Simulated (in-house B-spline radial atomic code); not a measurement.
# Lr⁹⁺: ionisation energy by several methods

An exercise on one series of results from a longer session: the logs are not shown, and one member is left open.

The numbers are computed with in-house B-spline radial atomic code version 1 (scalar-relativistic (X2C), several functionals, spin-polarised; spherical all-electron atom at the radial basis limit), except any that are marked as measured or tabulated.

## The atom as given

- element: lawrencium (Z = 103)
- charge: +9
- electrons: 94
- configuration: [Rn] 5f8
- nucleus: Fermi, rms radius 5.947 fm

The outer shells:

[Rn] 5f8
```
[Rn] core
5f [↑↓][↑ ][↑ ][↑ ][↑ ][↑ ][↑ ]
```

Where spins are not typed, each open shell is filled with up spins first.

Set-up of the first run:

The run's settings:

```ini
Z = 103
electrons = 94.0
configuration = [Rn] 5f8
hamiltonian = x2c
method = lda,vwn
spin_polarised = True
nucleus = fermi
rms_radius = 5.946506266393366
mass_number = 266
atomic_mass = 266.119874
speed_of_light = 137.035999084
```

Among the steps run: LDA (VWN5); AM05, a GGA; Hartree-Fock; PW91, a GGA; RPBE, a GGA; revTPSS, a meta-GGA.

One of the session's tables, all rows but one given; the rest of the session is left out.

```
      method  ΔSCF (eV)
  LDA (VWN5)          ?
        AM05     168.21
        PW91     168.09
        RPBE     167.91
     revTPSS     167.71
Hartree-Fock     164.31
```

Q: Estimate the row for LDA (VWN5) from the others.

The run gave: ΔSCF (eV): 168.46. In the column «ΔSCF (eV)» it is the highest.

Members of this set that are not shown: 1 did not converge; 11 used exact exchange with fractional occupations of an open shell, which is unsound here.

Timing: 6 timed runs behind this took 0.58 to 0.99 s of wall time each (median 0.67 s), on one thread (processor not recorded).
